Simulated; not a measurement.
# CH9FOSi3: the cost of one run

All numbers below are computed with an electronic-structure code (RKS PBE0-D4/6-31G).

## Step 1: The system as given

Bond lengths: F1–C2 1.336 Å, C2–Si3 1.821 Å, Si3–Si4 2.379 Å, Si3–O5 1.665 Å, O5–Si6 1.687 Å, C2–H7 1.076 Å, C2–H8 1.068 Å, Si3–H9 1.452 Å, Si4–H10 1.516 Å, Si4–H11 1.531 Å, Si4–H12 1.432 Å, Si6–H13 1.456 Å, Si6–H14 1.505 Å, Si6–H15 1.456 Å. Angles (14 of 25 angles, heavy atoms first): F1–C2–Si3 108.2°, C2–Si3–Si4 108.4°, C2–Si3–O5 116.0°, Si4–Si3–O5 109.2°, Si3–O5–Si6 138.0°, F1–C2–H7 110.7°, F1–C2–H8 107.5°, Si3–C2–H7 109.7°, Si3–C2–H8 110.7°, C2–Si3–H9 111.1°, Si4–Si3–H9 105.2°, O5–Si3–H9 106.4°, Si3–Si4–H10 107.8°, Si3–Si4–H11 108.6°.

Coordinates:

```xyz
15

F    -2.0561   -0.4226    0.5151
C    -1.5974   -1.0075   -0.5946
Si    0.1652   -0.5860   -0.7741
Si    1.3330   -1.4179    1.1247
O     0.5121    1.0307   -0.9656
Si    0.1513    2.4888   -0.1978
H    -2.1417   -0.6655   -1.4570
H    -1.7238   -2.0611   -0.4775
H     0.7532   -1.2691   -1.9123
H     0.9743   -2.8817    1.2852
H     0.7828   -0.7307    2.3775
H     2.7514   -1.2407    1.0334
H     0.4907    2.4092    1.2154
H    -1.3269    2.7519   -0.3001
H     0.9102    3.5514   -0.8428
```

## Step 2: Preparing the start

Contents of input.yaml:

```yaml
crystal:
  periodic: [false, false, false]
  atoms:
    - { symbol: F, position_ang: [-2.0561, -0.4226, 0.5151] }
    - { symbol: C, position_ang: [-1.5974, -1.0075, -0.5946] }
    - { symbol: Si, position_ang: [0.1652, -0.586, -0.7741] }
    - { symbol: Si, position_ang: [1.333, -1.4179, 1.1247] }
    - { symbol: O, position_ang: [0.5121, 1.0307, -0.9656] }
    - { symbol: Si, position_ang: [0.1513, 2.4888, -0.1978] }
    - { symbol: H, position_ang: [-2.1417, -0.6655, -1.457] }
    - { symbol: H, position_ang: [-1.7238, -2.0611, -0.4775] }
    - { symbol: H, position_ang: [0.7532, -1.2691, -1.9123] }
    - { symbol: H, position_ang: [0.9743, -2.8817, 1.2852] }
    - { symbol: H, position_ang: [0.7828, -0.7307, 2.3775] }
    - { symbol: H, position_ang: [2.7514, -1.2407, 1.0334] }
    - { symbol: H, position_ang: [0.4907, 2.4092, 1.2154] }
    - { symbol: H, position_ang: [-1.3269, 2.7519, -0.3001] }
    - { symbol: H, position_ang: [0.9102, 3.5514, -0.8428] }
basis:
  gaussian: { orbitals: "6-31G" }
hamiltonian:
  xc: pbe0
  dispersion: d4
relax:
  f_tol: 0.02
  max_steps: 40
```

The run is started by

```
> dft run input.yaml --threads 1 --pin off --max-ram 2048MiB --backend cpu --events-out ev --progress --plain --runs-dir out
```

**Question.** How long does this run take on 1 thread of Arm Neoverse V1, shared host, and how much memory does it need?

About 98 s, with a peak of 0.21 GiB.
